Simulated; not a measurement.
Debugging a rigid scan of one bond length of Ge₂H₇P, SMILES [PH2][GeH2][GeH3] (Python API).

Script `run_scan.py`:
```python
"""Stretching a bond of Ge2H7P, the rest held rigid."""

import warnings

import dft as az
import numpy as np

params = {
    "basis": "def2-SVP",
    "functional": "cam_b3lyp",
}


def main() -> None:
    warnings.simplefilter("ignore", az.DeckWarning)

    molecule = (
        az.Crystal.molecule()
        .atom("P", (2.0482, 0.682, 0.4769))
        .atom("Ge", (0.394, -0.7337, -0.2144))
        .atom("Ge", (-1.7335, 0.1916, 0.3721))
        .atom("H", (3.0719, 0.025, -0.3171))
        .atom("H", (1.7462, 1.6787, -0.5358))
        .atom("H", (0.4742, -0.9078, -1.7524))
        .atom("H", (0.5688, -2.1108, 0.4749))
        .atom("H", (-2.8597, -0.7627, -0.1007))
        .atom("H", (-1.8989, 1.5717, -0.3138))
        .atom("H", (-1.8112, 0.366, 1.9103))
    )

    symbols = [site.symbol for site in molecule.cartesian_sites]
    start = np.array([site.position_ang for site in molecule.cartesian_sites])
    axis = (start[5] - start[1]) / np.linalg.norm(start[5] - start[1])
    moving = [5]
    lengths, energies = [1.364, 1.426, 1.488, 1.55, 1.612, 1.674, 1.736, 1.829], []
    for length in lengths:
        xyz = start.copy()
        xyz[moving] += (length - np.linalg.norm(start[5] - start[1])) * axis
        point = az.Crystal.molecule()
        for symbol, place in zip(symbols, xyz):
            point = point.atom(symbol, place.tolist())
        calc = (
            point.calculation()
            .basis(gaussian=params["basis"])
            .functional(params["functional"])
        )
        rep = calc.run().report
        energies.append(rep["free_energy"])
        print(f"r = {length:6.3f} A  E = {energies[-1]:.5f} eV  <S^2> = {abs(rep['mean_field']['state']['spin_squared']):.3f}")

    # quartic fit about the minimum
    fit = np.polynomial.Polynomial.fit(lengths, np.array(energies) - min(energies), 4).convert()
    roots = [r.real for r in fit.deriv().roots() if abs(r.imag) < 1e-9 and fit.deriv(2)(r.real) > 0]
    r_e = min(roots, key=lambda r: abs(r - lengths[int(np.argmin(energies))]))
    print(f"minimum of the fit at {r_e:.4f} A, force constant {fit.deriv(2)(r_e):.2f} eV/A^2")


if __name__ == "__main__":
    main()
```

`python run_scan.py` gives:
```text
Traceback (most recent call last):
  File "run_scan.py", line 59, in <module>
    main()
    ~~~~^^
  File "run_scan.py", line 48, in main
    energies.append(rep["free_energy"])
                    ~~~^^^^^^^^^^^^^^^
KeyError: 'free_energy'
```

What is wrong, and how is it mended?

The fault: the report has no such key (the free energy stands under free_energy_ev). Mended:

```diff
--- before
+++ after
@@ -47,3 +47,3 @@
         rep = calc.run().report
-        energies.append(rep["free_energy"])
+        energies.append(rep["free_energy_ev"])
         print(f"r = {length:6.3f} A  E = {energies[-1]:.5f} eV  <S^2> = {abs(rep['mean_field']['state']['spin_squared']):.3f}")
```

With that change:

```console
$ python run_scan.py
r =  1.364 A  E = -122428.31168 eV  <S^2> = 0.000
r =  1.426 A  E = -122428.52161 eV  <S^2> = 0.000
r =  1.488 A  E = -122428.62628 eV  <S^2> = 0.000
r =  1.550 A  E = -122428.64987 eV  <S^2> = 0.000
r =  1.612 A  E = -122428.61141 eV  <S^2> = 0.000
r =  1.674 A  E = -122428.52591 eV  <S^2> = 0.000
r =  1.736 A  E = -122428.40516 eV  <S^2> = 0.000
r =  1.829 A  E = -122428.17775 eV  <S^2> = 0.000
minimum of the fit at 1.5397 A, force constant 16.92 eV/A^2
```

Total energies depend on the basis set; only differences at equal settings carry meaning. The rest of the molecule is held rigid at a force-field or estimated start geometry, and the basis set is modest; single-reference methods fail as a bond breaks. The orbitals are restricted, so S² is zero by construction. Wall time of the script: 49 s on 1 thread of Arm Neoverse V1 (shared host), peak memory 0.41 GiB.
